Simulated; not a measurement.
**CdAg2: one candidate of a structure search**

Where does this trial cell of CdAg2 go when cell and atoms are let free?

Program: an electronic-structure code. Level of theory: DFT PBE, scalar-relativistic, plane waves, PAW. These are calculated values, not measurements.

2 further runs of the same task are left out: 1 that didn't finish, 1 set aside as unsound or not needed.

### Step 1. Starting point

Symmetry: Fd-3m, No. 227, cubic system. Conventional cell: a = 8.108 Å, b = 8.108 Å, c = 8.108 Å, α = 90.00°, β = 90.00°, γ = 90.00°. Cd (site symmetry -43m) is surrounded by 12 Ag at 3.36 Å and 4 Cd at 3.51 Å. Ag (site symmetry -3m) is surrounded by 6 Ag at 2.87 Å.

As a file:

```xyz
6
Lattice="0.0000 4.0538 4.0538 4.0538 0.0000 4.0538 4.0538 4.0538 0.0000" Properties=species:S:1:pos:R:3 pbc="T T T"
Cd    4.0538    4.0538    4.0538
Cd    6.0806    6.0806    6.0806
Ag    1.0134    1.0134    1.0134
Ag    1.0134    3.0403    3.0403
Ag    3.0403    3.0403    1.0134
Ag    3.0403    1.0134    3.0403
```

Recipe of the guess: species swapped into a database cell of SrIr2 (Fd-3m, No. 227), with Cd on the Sr sites and Ag on the Ir sites. The dimensions are guesses.

### Step 2. A first look at the guess

Contents of input.yaml:

```yaml
crystal:
  lattice:
    - [0.0, 4.05376241, 4.05376241]
    - [4.05376241, 0.0, 4.05376241]
    - [4.05376241, 4.05376241, 0.0]
  atoms:
    - { symbol: Cd, position: [0.5, 0.5, 0.5] }
    - { symbol: Cd, position: [0.75, 0.75, 0.75] }
    - { symbol: Ag, position: [0.125, 0.125, 0.125] }
    - { symbol: Ag, position: [0.625, 0.125, 0.125] }
    - { symbol: Ag, position: [0.125, 0.125, 0.625] }
    - { symbol: Ag, position: [0.125, 0.625, 0.125] }
basis:
  ecutwfc: 420
kpoints:
  mp_grid: { grid: [4, 4, 4] }
hamiltonian:
  xc: pbe
scf:
  occupations: { method: gaussian, width: 0.1 }
  lower_state_search: "off"
output:
  forces: true
  stress: true
  eigenvalues: true
```

Started as:

```sh
$ dft run input.yaml --threads 1 --pin off --max-ram 2048MiB --backend cpu --events-out ev --progress --plain --runs-dir out
```

The program printed (excerpt; [...] marks lines left out):

```text
Warning: RAYON_NUM_THREADS=1 ignored (pool sized by the plan → 1); use --threads N
[...]
Pseudopotentials: kind: paw
Pseudopotential: Cd, paw, valence charge 20, recommended cutoff 420 eV (normal), Cd.paw
Pseudopotential: Ag, paw, valence charge 19, recommended cutoff 420 eV (normal), Ag.paw
Functional definition: PBE
[...]
Crystal: 6 atoms, lattice volume = 133.231 Å³
Basis set: ecut = 420 eV, 2637 PW (Γ), exchange–correlation on 80×80×80 points (8 copies of the dense FFT grid, shifted against one another)
Bands: 70, of which v1, the nominal top of the filled ones, is band 58 counted from 1 (57 counted from 0)
Symmetry: 48 space group operations
Space group: Fd-3m (ITA 227), of the structure as read, at distance tolerance 5.1e-5 Å
k-points: 8 of 64
[...]
SCF iter   1: F=—  HF=-46870.537020 eV  |F-HF|=—  |Δ(HF+E_count)|=         —  Δρ=1.54e-3  dr2=3.53e-3  ethr=1.77e-3  ⟨swp⟩=5.6  Hψ=1816  notcnv=0  defer=4
[...]
SCF iter   7: F=-46870.538701 eV  HF=-46870.538701 eV  |F-HF|=9.55e-9  |Δ(HF+E_count)|=   6.50e-9  Δρ=3.07e-6  dr2=1.44e-8  ethr=8.62e-11  ⟨swp⟩=9.0  Hψ=2189  notcnv=0
[...]
SCF converged after 7 iterations
Free energy (F): -46870.538701 eV
[...]
E sigma→0 (E₀):  -46870.523590 eV
Entropy (-TS):   -0.030223 eV (-5.037 meV/atom)
Fermi energy:    12.723164 eV
[...]
--- Forces (eV/Å), atoms counted from 1 ---
  atom   1  Cd    -0.00000000     0.00000000     0.00000000
  atom   2  Cd    -0.00000000     0.00000000    -0.00000000
  atom   3  Ag     0.00000000    -0.00000000     0.00000000
  atom   4  Ag     0.00000000    -0.00000000    -0.00000000
  atom   5  Ag     0.00000000    -0.00000000    -0.00000000
  atom   6  Ag     0.00000000    -0.00000000    -0.00000000
[...]
--- Stress (GPa, compression-positive) ---
       -4.727006      -0.000000      -0.000000
       -0.000000      -4.727006       0.000000
        0.000000      -0.000000      -4.727006
  P = ⅓ Tr σ = -4.7270 GPa (-47.270 kbar)
--- Band table (eV; the first three rows and the last of 8) ---
[...]
```

Run time: 4 s. Hardware: 1 thread of Arm Neoverse V1, shared host; peak memory 0.4 GiB.

From the probe: pressure -4.7 GPa, largest force 0.00 eV/Å, gap on this mesh none (metal). A cheap, loose relaxation comes first.

### Step 3. Rough relaxation on the coarse mesh

input.yaml, as its differences from that of step 2:

```diff
@@ -25 +25,6 @@
   eigenvalues: true
+relax:
+  adjacent_minimum: "off"
+  f_tol: 0.04
+  max_steps: 70
+  cell: { stress_tol: 0.4 }
```

Started as:

```sh
$ dft run input.yaml --threads 1 --pin off --max-ram 2048MiB --backend cpu --events-out ev --progress --plain --runs-dir out
```

The program printed:

```text
Warning: RAYON_NUM_THREADS=1 ignored (pool sized by the plan → 1); use --threads N
Engine: dft, aarch64-unknown-linux-gnu
Pseudopotentials: kind: paw
Pseudopotential: Cd, paw, valence charge 20, recommended cutoff 420 eV (normal), Cd.paw
Pseudopotential: Ag, paw, valence charge 19, recommended cutoff 420 eV (normal), Ag.paw
Functional definition: PBE
  parameter kappa = 0.804
  parameter beta = 0.06672455060314922
  exchange = pbe_x(kappa = kappa, mu = beta*pi^2/3)
  correlation = pbe_c(beta = beta)
Crystal: 6 atoms, lattice volume = 133.231 Å³
Basis set: ecut = 420 eV, 2637 PW (Γ), exchange–correlation on 80×80×80 points (8 copies of the dense FFT grid, shifted against one another)
Bands: 70, of which v1, the nominal top of the filled ones, is band 58 counted from 1 (57 counted from 0)
Symmetry: 48 space group operations
Space group: Fd-3m (ITA 227), of the structure as read, at distance tolerance 5.1e-5 Å
k-points: 8 of 64
Non-local potential: Cd, projectors of the file, l = 0: 3, l = 1: 2, l = 2: 2, l = 3: 1
Non-local potential: Ag, projectors of the file, l = 0: 3, l = 1: 2, l = 2: 2, l = 3: 1
PAW form: soft (Blöchl's): semilocal exchange-correlation on the pseudo side does not see the compensation charge
PAW one-centre angular grid: Cd, 590 points (default); XC on 64 Gauss nodes
PAW one-centre angular grid: Ag, 590 points (default); XC on 64 Gauss nodes
Initial density: superposition of atomic densities (neutral atoms: chi_scale 0, normalization atom), corrected by the library's trained network
Initial wavefunctions: pseudopotential atomic-orbital guess
Functional: x = pbe(κ = 0.804, μ = 0.2195149727645171), c = pbe(β = 0.06672455060314922)
SCF iter   1: F=—  HF=-46870.537020 eV  |F-HF|=—  |Δ(HF+E_count)|=         —  Δρ=1.54e-3  dr2=3.53e-3  ethr=1.77e-3  ⟨swp⟩=5.6  Hψ=1816  notcnv=0  defer=4
preconditioner: auto → Kerker (q_TF=auto, 2.666 Å⁻¹)  [metal: Δε(μ)=0.080 eV  Ē_g=10.430 eV  σ=0.100 eV  W_gap=0.42  n_scr=50 (ndim 8)  ℏωp=26.5 eV  f_vac=0.000  D(μ)=6.00/eV (n_scr^D=58)]
SCF iter   2: F=—  HF=-46870.538717 eV  |F-HF|=—  |Δ(HF+E_count)|=   1.70e-3  Δρ=7.24e-4  dr2=7.11e-4  ethr=3.05e-6  ⟨swp⟩=2.1  Hψ=892  notcnv=0  defer=9
SCF iter   3: F=—  HF=-46870.538722 eV  |F-HF|=—  |Δ(HF+E_count)|=   5.31e-6  Δρ=2.88e-4  dr2=1.59e-4  ethr=6.13e-7  ⟨swp⟩=1.6  Hψ=540  notcnv=0  defer=9
SCF iter   4: F=—  HF=-46870.538707 eV  |F-HF|=—  |Δ(HF+E_count)|=   1.45e-5  Δρ=8.33e-5  dr2=9.67e-6  ethr=1.37e-7  ⟨swp⟩=2.0  Hψ=692  notcnv=0  defer=9
SCF iter   5: F=—  HF=-46870.538702 eV  |F-HF|=—  |Δ(HF+E_count)|=   5.96e-6  Δρ=2.21e-5  dr2=9.08e-7  ethr=8.34e-9  ⟨swp⟩=2.0  Hψ=705  notcnv=0  defer=9
SCF iter   6: F=—  HF=-46870.538701 eV  |F-HF|=—  |Δ(HF+E_count)|=   6.16e-8  Δρ=7.85e-6  dr2=1.08e-7  ethr=7.82e-10  ⟨swp⟩=2.0  Hψ=778  notcnv=0  defer=9
SCF iter   7: F=-46870.538701 eV  HF=-46870.538701 eV  |F-HF|=9.60e-9  |Δ(HF+E_count)|=   6.47e-9  Δρ=3.08e-6  dr2=1.44e-8  ethr=8.62e-11  ⟨swp⟩=8.9  Hψ=2197  notcnv=0
SCF 1 converged in 7 iterations: F = -46870.538701 eV  dr2 = 1.44e-8
relax step   1: F+E_penalty+E_count = -46870.53870144 eV  Δ(F+E_penalty+E_count) = +0.000e0 eV  max|allowed force component| = 7.228e-19 eV/Å  Δτ_max = 0.0000 Å  P = -4.727 GPa  Ω = 133.231 Å³  (7 SCF iters, dr2 threshold 1.00e-7 eV, accepted)
Crystal: 6 atoms, lattice volume = 119.836 Å³
Basis set: ecut = 420 eV, 2397 PW (Γ), exchange–correlation on 80×80×80 points (8 copies of the dense FFT grid, shifted against one another)
Initial density: handed on by an earlier stage of this run
Initial wavefunctions: those handed on with the density
iter 1 solved again at ethr=9.81e-5 eV; its pass at ethr=3.10e-3 eV (dr2=1.14e-1 eV) is discarded
SCF iter   1: F=—  HF=-46870.753962 eV  |F-HF|=—  |Δ(HF+E_count)|=         —  Δρ=8.54e-3  dr2=1.18e-1  ethr=9.81e-5  ⟨swp⟩=1.8  Hψ=2317  notcnv=0
preconditioner: auto → Resta (q_TF=auto, 2.714 Å⁻¹)  ε∞=7.5  [insulator: Δε(μ)=0.192 eV  Ē_g=11.000 eV  σ=0.100 eV  W_gap=0.78  n_scr=50 (ndim 8)  ℏωp=28.0 eV  f_vac=0.000  D(μ)=3.69/eV (n_scr^D=26)  ε∞_Penn≈7.5]
SCF iter   2: F=—  HF=-46870.725448 eV  |F-HF|=—  |Δ(HF+E_count)|=   2.85e-2  Δρ=2.88e-3  dr2=9.16e-3  ethr=9.81e-5  ⟨swp⟩=2.0  Hψ=762  notcnv=0
SCF iter   3: F=—  HF=-46870.723740 eV  |F-HF|=—  |Δ(HF+E_count)|=   1.71e-3  Δρ=1.44e-3  dr2=2.03e-3  ethr=7.90e-6  ⟨swp⟩=1.1  Hψ=572  notcnv=0
SCF iter   4: F=—  HF=-46870.723603 eV  |F-HF|=—  |Δ(HF+E_count)|=   1.37e-4  Δρ=2.16e-4  dr2=3.24e-5  ethr=1.75e-6  ⟨swp⟩=2.8  Hψ=931  notcnv=0
SCF iter   5: F=—  HF=-46870.723642 eV  |F-HF|=—  |Δ(HF+E_count)|=   3.89e-5  Δρ=6.80e-5  dr2=3.36e-6  ethr=2.80e-8  ⟨swp⟩=2.0  Hψ=878  notcnv=0
SCF iter   6: F=-46870.723642 eV  HF=-46870.723642 eV  |F-HF|=1.70e-7  |Δ(HF+E_count)|=   3.99e-7  Δρ=1.89e-5  dr2=3.87e-7  ethr=5.17e-10  ⟨swp⟩=6.5  Hψ=2385  notcnv=0
SCF 2 converged in 6 iterations: F = -46870.723642 eV  dr2 = 3.87e-7
relax step   2: F+E_penalty+E_count = -46870.72364202 eV  Δ(F+E_penalty+E_count) = -1.849e-1 eV  max|allowed force component| = 4.385e-18 eV/Å  Δτ_max = 0.0000 Å  P = +1.207 GPa  Ω = 119.836 Å³  energy of the carried Pulay correction = +5.134e-3 eV  (6 SCF iters, dr2 threshold 6.00e-7 eV, accepted)
Crystal: 6 atoms, lattice volume = 122.337 Å³
Basis set: ecut = 420 eV, 2421 PW (Γ), exchange–correlation on 80×80×80 points (8 copies of the dense FFT grid, shifted against one another)
iter 1 solved again at ethr=3.79e-6 eV; its pass at ethr=3.10e-3 eV (dr2=4.40e-3 eV) is discarded
SCF iter   1: F=—  HF=-46870.730879 eV  |F-HF|=—  |Δ(HF+E_count)|=         —  Δρ=1.68e-3  dr2=4.79e-3  ethr=3.79e-6  ⟨swp⟩=1.9  Hψ=2273  notcnv=0
preconditioner: auto → Resta (q_TF=auto, 2.704 Å⁻¹)  ε∞=7.4  [insulator: Δε(μ)=0.181 eV  Ē_g=10.956 eV  σ=0.100 eV  W_gap=0.75  n_scr=50 (ndim 8)  ℏωp=27.7 eV  f_vac=0.000  D(μ)=3.70/eV (n_scr^D=26)  ε∞_Penn≈7.4]
SCF iter   2: F=—  HF=-46870.729704 eV  |F-HF|=—  |Δ(HF+E_count)|=   1.18e-3  Δρ=5.95e-4  dr2=4.08e-4  ethr=3.79e-6  ⟨swp⟩=2.0  Hψ=731  notcnv=0
SCF iter   3: F=—  HF=-46870.729601 eV  |F-HF|=—  |Δ(HF+E_count)|=   1.03e-4  Δρ=2.91e-4  dr2=8.73e-5  ethr=3.52e-7  ⟨swp⟩=1.1  Hψ=561  notcnv=0
SCF iter   4: F=—  HF=-46870.729594 eV  |F-HF|=—  |Δ(HF+E_count)|=   7.43e-6  Δρ=4.46e-5  dr2=1.37e-6  ethr=7.53e-8  ⟨swp⟩=2.5  Hψ=883  notcnv=0
SCF iter   5: F=-46870.729594 eV  HF=-46870.729594 eV  |F-HF|=4.78e-8  |Δ(HF+E_count)|=   6.77e-7  Δρ=1.39e-5  dr2=1.45e-7  ethr=5.17e-10  ⟨swp⟩=6.4  Hψ=2202  notcnv=0
SCF 3 converged in 5 iterations: F = -46870.729594 eV  dr2 = 1.45e-7
relax step   3: F+E_penalty+E_count = -46870.72959422 eV  Δ(F+E_penalty+E_count) = -5.952e-3 eV  max|allowed force component| = 5.734e-18 eV/Å  Δτ_max = 0.0000 Å  P = -0.281 GPa  Ω = 122.337 Å³  energy of the carried Pulay correction = +4.127e-3 eV  (5 SCF iters, dr2 threshold 6.00e-7 eV, accepted)
Initial wavefunctions: pseudopotential atomic-orbital guess (no wavefunctions were taken with the density)
iter 1 solved again at ethr=1.79e-8 eV; its pass at ethr=3.10e-3 eV (dr2=2.08e-5 eV) is discarded
SCF iter   1: F=—  HF=-46870.725184 eV  |F-HF|=—  |Δ(HF+E_count)|=         —  Δρ=2.39e-4  dr2=1.17e-5  ethr=1.79e-8  ⟨swp⟩=3.1  Hψ=3249  notcnv=0
preconditioner: auto → Resta (q_TF=auto, 2.704 Å⁻¹)  ε∞=7.4  [insulator: Δε(μ)=0.179 eV  Ē_g=10.940 eV  σ=0.100 eV  W_gap=0.74  n_scr=50 (ndim 8)  ℏωp=27.7 eV  f_vac=0.000  D(μ)=3.75/eV (n_scr^D=26)  ε∞_Penn≈7.4]
SCF iter   2: F=—  HF=-46870.725193 eV  |F-HF|=—  |Δ(HF+E_count)|=   8.73e-6  Δρ=1.17e-4  dr2=3.15e-6  ethr=1.01e-8  ⟨swp⟩=3.0  Hψ=1067  notcnv=0
SCF iter   3: F=—  HF=-46870.725183 eV  |F-HF|=—  |Δ(HF+E_count)|=   9.80e-6  Δρ=3.39e-5  dr2=2.55e-7  ethr=2.71e-9  ⟨swp⟩=2.4  Hψ=878  notcnv=0
SCF iter   4: F=-46870.725184 eV  HF=-46870.725184 eV  |F-HF|=2.27e-9  |Δ(HF+E_count)|=   2.16e-7  Δρ=3.28e-6  dr2=3.49e-9  ethr=3.31e-12  ⟨swp⟩=4.5  Hψ=2526  notcnv=0
SCF 4 converged in 4 iterations: F = -46870.725184 eV  dr2 = 3.49e-9
relax step   4: F+E_penalty+E_count = -46870.72518358 eV  Δ(F+E_penalty+E_count) = +4.411e-3 eV  max|allowed force component| = 6.312e-18 eV/Å  Δτ_max = 0.0000 Å  P = -0.277 GPa  Ω = 122.337 Å³  stress off target by 2.77e-1 GPa  SCF on the basis re-selected at this cell (its energy is not comparable with the rows above)  (4 SCF iters)
basis re-selected at this cell: Δ(F+E_penalty+E_count) = +4.411e-3 eV, ΔP = +0.004 GPa vs the last step (what re-selecting the basis moved, of the pressure what is left beyond the Pulay correction that the steps carried, after the strain that the cell walked since its last selection, with what the two solves' SCF thresholds leave and, on support functions, any second-order correction that the steps lacked; it is no measure of the basis error at this ecutwfc). This SCF's stress stands 2.77e-1 GPa from its target on what of the cell is left free (relax.cell.stress_tol is 4.00e-1 GPa) and its largest allowed force component is 6.31e-18 eV/Å (relax.f_tol is 4.00e-2 eV/Å): within both
SCF converged after 4 iterations
Free energy (F): -46870.725184 eV
Harris-Foulkes:  -46870.725184 eV  (|F-HF|=2.27e-9)
Internal energy: -46870.706452 eV  (E = F + TS)
E sigma→0 (E₀):  -46870.715818 eV
Entropy (-TS):   -0.018731 eV (-3.122 meV/atom)
Fermi energy:    14.264710 eV
--- Per-component energies (eV) ---
  E_band       = -1933.498904
  E_kinetic    = 3117.263508
  E_local      = -15837.945956  (includes V_loc(G=0)·N_el)
  E_nonlocal   = 385.179207
  E_hartree    = 7254.722661
  E_xc         = -1091.835348
  E_vxc        = -1381.264430  (∫ρ·V_xc dr)
  E_paw        = -23774.082516  (= ΣΔE_a)
  E_vpaw       = -2726.172508  (= ΣTr[D̂ρ^β])
  E_aug_tail   = 0.001258  (compensation charges beyond the density's cutoff)
  E_ewald      = -16924.009267
  E_smearing   = -0.018731  (= −TS)
  E_closure    = -0.000000  (closes the sum)
  Σ components = -46870.725184   (vs F -46870.725184, Δ=0.00e0)
--- Forces (eV/Å), atoms counted from 1 ---
  atom   1  Cd    -0.00000000     0.00000000     0.00000000
  atom   2  Cd     0.00000000    -0.00000000    -0.00000000
  atom   3  Ag     0.00000000    -0.00000000     0.00000000
  atom   4  Ag    -0.00000000     0.00000000    -0.00000000
  atom   5  Ag    -0.00000000     0.00000000     0.00000000
  atom   6  Ag    -0.00000000    -0.00000000     0.00000000
  max |Σ_I F_I| component: 1.16e-18 eV/Å
--- Stress (GPa, compression-positive) ---
       -0.277049       0.000000       0.000000
        0.000000      -0.277049      -0.000000
        0.000000       0.000000      -0.277049
  P = ⅓ Tr σ = -0.2770 GPa (-2.770 kbar)
--- Band table (eV; the first three rows and the last of 8) ---
  k-point 0: bands = ["-88.1457", "-88.1453", "-77.5000", "-77.4805", "-77.4805", "-77.4805", "-49.2019", "-49.2019", "-49.2019", "-49.1988", "-49.1988", "-49.1988", "-41.1293", "-41.0176", "-41.0176", "-41.0176", "-40.9815", "-40.9815", "-40.9113", "-40.9113", "-40.9113", "-40.9033", "-40.9033", "-40.9033", "5.8066", "5.8066", "5.8066", "5.8219", "5.8219", "6.0723", "6.0723", "6.0723", "6.1001", "6.1001", "6.8129", "7.7866", "8.6723", "8.6723", "8.6723", "9.1044", "9.1044", "9.2919", "9.2919", "9.2919", "10.7209", "10.7209", "10.7209", "10.8705", "10.8705", "10.9230", "10.9230", "10.9230", "11.8439", "11.8439", "11.8439", "14.1626", "15.1946", "15.1946", "15.1946", "16.3552", "16.7450", "17.4511", "17.4511", "17.4511", "18.5478", "18.5478", "19.9384", "19.9384", "19.9384", "26.1843"]
  k-point 1: bands = ["-88.1456", "-88.1453", "-77.4979", "-77.4825", "-77.4805", "-77.4805", "-49.2020", "-49.2020", "-49.2017", "-49.1990", "-49.1987", "-49.1987", "-41.1113", "-41.0124", "-41.0103", "-41.0103", "-40.9759", "-40.9759", "-40.9271", "-40.9227", "-40.9227", "-40.9113", "-40.9050", "-40.9050", "5.7702", "5.7702", "5.8229", "5.8671", "5.8671", "6.0241", "6.0423", "6.0423", "6.1158", "6.1158", "7.2948", "8.0555", "8.7395", "8.8611", "8.8611", "9.2256", "9.2256", "9.2392", "9.5216", "9.5216", "10.4610", "10.5243", "10.5243", "10.7096", "10.7603", "10.7603", "10.9083", "10.9083", "11.3174", "11.3174", "11.8438", "12.2649", "14.4348", "15.1607", "15.1607", "15.8711", "16.9775", "16.9775", "17.5809", "18.8060", "18.8060", "20.4428", "22.0585", "22.1242", "22.1242", "23.7588"]
  k-point 2: bands = ["-88.1456", "-88.1454", "-77.4951", "-77.4854", "-77.4805", "-77.4805", "-49.2020", "-49.2020", "-49.2015", "-49.1992", "-49.1986", "-49.1986", "-41.0907", "-41.0039", "-41.0039", "-40.9934", "-40.9671", "-40.9524", "-40.9524", "-40.9523", "-40.9523", "-40.9113", "-40.9054", "-40.9054", "5.7845", "5.8105", "5.8105", "5.8203", "5.8203", "6.0320", "6.0576", "6.0576", "6.0998", "6.0998", "7.9808", "8.7558", "8.9203", "8.9863", "8.9863", "8.9939", "9.7085", "9.7085", "9.9239", "9.9458", "9.9458", "10.0115", "10.0115", "10.2896", "10.4594", "10.4594", "10.6983", "10.8509", "10.8509", "10.9122", "10.9122", "11.8437", "14.4477", "14.9429", "14.9429", "15.3700", "16.6446", "16.6446", "19.5874", "20.8185", "20.9879", "20.9879", "21.2726", "21.2726", "23.2233", "24.6646"]
  k-point 7: bands = ["-88.1455", "-88.1455", "-77.4902", "-77.4902", "-77.4805", "-77.4805", "-49.2022", "-49.2022", "-49.2003", "-49.2003", "-49.1984", "-49.1984", "-41.0471", "-41.0471", "-40.9858", "-40.9858", "-40.9619", "-40.9619", "-40.9552", "-40.9552", "-40.9255", "-40.9255", "-40.9201", "-40.9201", "5.7376", "5.7376", "5.8794", "5.8794", "5.9253", "5.9253", "5.9791", "5.9791", "6.1704", "6.1704", "8.8252", "8.8252", "9.0402", "9.0402", "9.2659", "9.2659", "9.6162", "9.6162", "9.8094", "9.8094", "9.9736", "9.9736", "10.3053", "10.3053", "10.3603", "10.3603", "10.5566", "10.5566", "10.9119", "10.9119", "11.5511", "11.5511", "11.8329", "11.8329", "16.5874", "16.5874", "17.1626", "17.1626", "21.6613", "21.6613", "21.9637", "21.9637", "22.0314", "22.0314", "22.5701", "22.5701"]
--- Relaxed structure (3 steps of the walk, 3 accepted, 1 SCFs on fresh bases) ---
  F+E_penalty+E_count = -46870.72518358 eV   max|allowed force component| = 6.312e-18 eV/Å   (the final SCF, on the basis selected at the relaxed cell)
  cell:  # Å, volume = 122.3372 Å³
    - [1.3311659435939729e-33, 3.9401209322361987, 3.9401209322361987]
    - [3.9401209322361987, 4.076297626316471e-34, 3.9401209322361987]
    - [3.9401209322361987, 3.9401209322361987, -1.2738430082239067e-35]
  atoms:
    - { symbol: Cd, position: [0.5, 0.5, 0.5] }
    - { symbol: Cd, position: [0.75, 0.75, 0.75] }
    - { symbol: Ag, position: [0.125, 0.125, 0.125] }
    - { symbol: Ag, position: [0.6250000000000001, 0.125, 0.12499999999999994] }
    - { symbol: Ag, position: [0.125, 0.125, 0.6250000000000001] }
    - { symbol: Ag, position: [0.125, 0.6250000000000001, 0.12499999999999994] }
```

It took 18 s on 1 thread of Arm Neoverse V1, shared host; peak memory 0.41 GiB.

Step by step:

```
step  energy from step 1 (eV/cell)  largest force component (eV/Å)  pressure (GPa)  volume (Å³)
   1                        0.0000                          0.0000           -4.73       133.23
   2                       -0.1849                          0.0000            1.21       119.84
   3                       -0.1909                          0.0000           -0.28       122.34
   4                       -0.1865                          0.0000           -0.28       122.34
```

Step 1 is the start. Step 4 repeats the geometry before it on a plane-wave basis chosen anew for that cell, so its energy need not be comparable with the rows above.

Lengths and angles in the start's conventional setting:

|  | before | after | change |
| --- | --- | --- | --- |
| a (Å) | 8.108 | 7.880 | -2.8 % |
| b (Å) | 8.108 | 7.880 | -2.8 % |
| c (Å) | 8.108 | 7.880 | -2.8 % |
| volume (Å³/atom) | 22.21 | 20.39 | -8.2 % |
| shortest distance (Å) | 2.866 | 2.786 | -2.8 % |
| space group (0.01 Å) | Fd-3m | Fd-3m | same |

The run keeps the 48 symmetry operations of the start, so it could not have lowered the symmetry.

[end of part 1 of 2]
